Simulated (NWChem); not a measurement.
**CH3Br (bromomethane) at M06-2X/aug-pcseg-2**

What is the electronic atomisation energy of CH3Br (bromomethane) at M06-2X/aug-pcseg-2? 

The results are computed with NWChem 7.3.0.

**1. The structure to begin with**

CH3Br has 5 atoms, charge 0, and is taken as a singlet. SMILES: `CBr`. The coordinates come from a PBE0-D4/def2-TZVP relaxation.

Bond lengths: C1–Br2 1.933 Å, C1–H3 1.086 Å, C1–H4 1.086 Å, C1–H5 1.086 Å. Angles: Br2–C1–H3 108.0°, Br2–C1–H4 108.0°, Br2–C1–H5 108.0°, H3–C1–H4 110.9°, H3–C1–H5 110.9°, H4–C1–H5 110.9°.

**2. A single-point energy at M06-2X/aug-pcseg-2 (run 1)**

work.nw reads:

```
start work
title "CH3Br"
memory total 2200 mb

geometry units angstrom noautosym nocenter noautoz
   C    -0.106300    0.123600    0.088400
   Br    1.001100   -1.164400   -0.833200
   H     0.516500    0.973700    0.351300
   H    -0.506300   -0.354100    0.978000
   H    -0.905000    0.421200   -0.584500
end

basis "ao basis" spherical bse
   * library aug-pcseg-2
end

dft
   xc m06-2x
   mult 1
   grid fine
   convergence energy 1e-08
   iterations 100
   mulliken
   noprint "final vectors analysis"
end

task dft
```

Run with:

```console
nwchem work.nw > work.out
```

Standard output:

```text
Northwest Computational Chemistry Package (NWChem) 7.3.0
             --------------------------------------------------------

           Job information
           ---------------

    nwchem branch   = 7.3.0
    use scalapack   = T
    input           = work.nw
    prefix          = work.
    data base       = ./work.db
    status          = startup
    nproc           =        1

           Memory information
           ------------------

    heap     =     72089596 doubles =      550.0 Mbytes
    stack    =     72089601 doubles =      550.0 Mbytes
    global   =    144179200 doubles =     1100.0 Mbytes (distinct from heap & stack)
    total    =    288358397 doubles =     2200.0 Mbytes
    verify   = yes
    hardfail = no

[... 37 lines left out ...]
            Nuclear Dipole moment (a.u.)
[... 94 lines left out ...]
          Convergence on energy requested:  1.00D-08
[... 22 lines left out ...]
          Spatial weights used:  Erf1
[... 4 lines left out ...]
          total energy or number of iterations.
[... 28 lines left out ...]
 2-e energy   =    1111.136459
[... 35 lines left out ...]
      One electron energy =    -3814.854863307800
[... 2 lines left out ...]
 Nuclear repulsion energy =       89.459749693584
[... 29 lines left out ...]
 center of mass
 --------------
 x =   1.54910212 y =  -1.80180123 z =  -1.28930938

 moments of inertia (a.u.)
 ------------------
         129.623084706196          67.155801789605          48.053005493166
          67.155801789605         109.253110499723         -55.889973293262
          48.053005493166         -55.889973293262         147.371243116569

     Multipole analysis of the density
     ---------------------------------

     L   x y z        total         alpha         beta         nuclear
     -   - - -        -----         -----         ----         -------
     0   0 0 0     -0.000000    -22.000000    -22.000000     44.000000

     1   1 0 0     -0.431747    -31.874359    -31.874359     63.316970
[... 8 lines of this table left out ...]
     2   0 0 2    -19.577699    -55.795231    -55.795231     92.012763

 Task  times  cpu:       66.5s     wall:       66.5s
 Total times  cpu:       66.5s     wall:       66.5s
```

Run time: 67 s. Hardware: 1 thread of Intel Xeon 6975P-C (Granite Rapids), shared host; peak memory 0.12 GiB.

**3. The Br atom (run 2)**

br.nw reads:

```
start br
title "Br M06-2X"
memory total 2200 mb
geometry units angstrom noautosym nocenter noautoz
   Br    0.000000    0.000000    0.000000
end
basis "ao basis" spherical bse
   * library aug-pcseg-2
end
dft
   xc m06-2x
   mult 2
   grid fine
   convergence energy 1e-08
   iterations 100
   mulliken
   noprint "final vectors analysis"
end
task dft
```

Run the same way, it converges to -2574.21186 Eh (log not shown).

Run 3 isn't shown in full; the table further down has it.

**4. The H atom, same level (run 4)**

h.nw reads:

```
start h
title "H energy"
memory stack 880 mb heap 220 mb global 1100 mb

geometry units angstrom noautosym nocenter noautoz
   H     0.000000    0.000000    0.000000
end

basis spherical bse
   * library aug-pcseg-2
end

dft
   xc m06-2x
   mult 2
   grid fine
   convergence energy 1e-08
   maxiter 100
   mulliken
   print low
end

task dft energy
```

Run the same way, it converges to -0.49863 Eh (log not shown).

**5. Overview of the runs**

```
run                level  partner   energy (Eh)  wall time
  1   M06-2X/aug-pcseg-2     base  -2614.156533       67 s
  2  UM06-2X/aug-pcseg-2    atoms  -2574.211855       11 s
  3  UM06-2X/aug-pcseg-2    atoms    -37.843084      1.5 s
  4  UM06-2X/aug-pcseg-2    atoms     -0.498625      0.7 s
```

**6. What came out**

At M06-2X/aug-pcseg-2:

| quantity | value |
| --- | --- |
| H atom: total energy | -0.49863 Eh |
| H atom: ⟨S²⟩ | 0.750 |
| electronic atomisation energy | 16.482 eV |

In words: Taking the molecule apart into free atoms costs 16.48 eV (380 kcal/mol), before zero-point energy and without spin-orbit coupling. All runs together took 81 s, the longest 67 s.
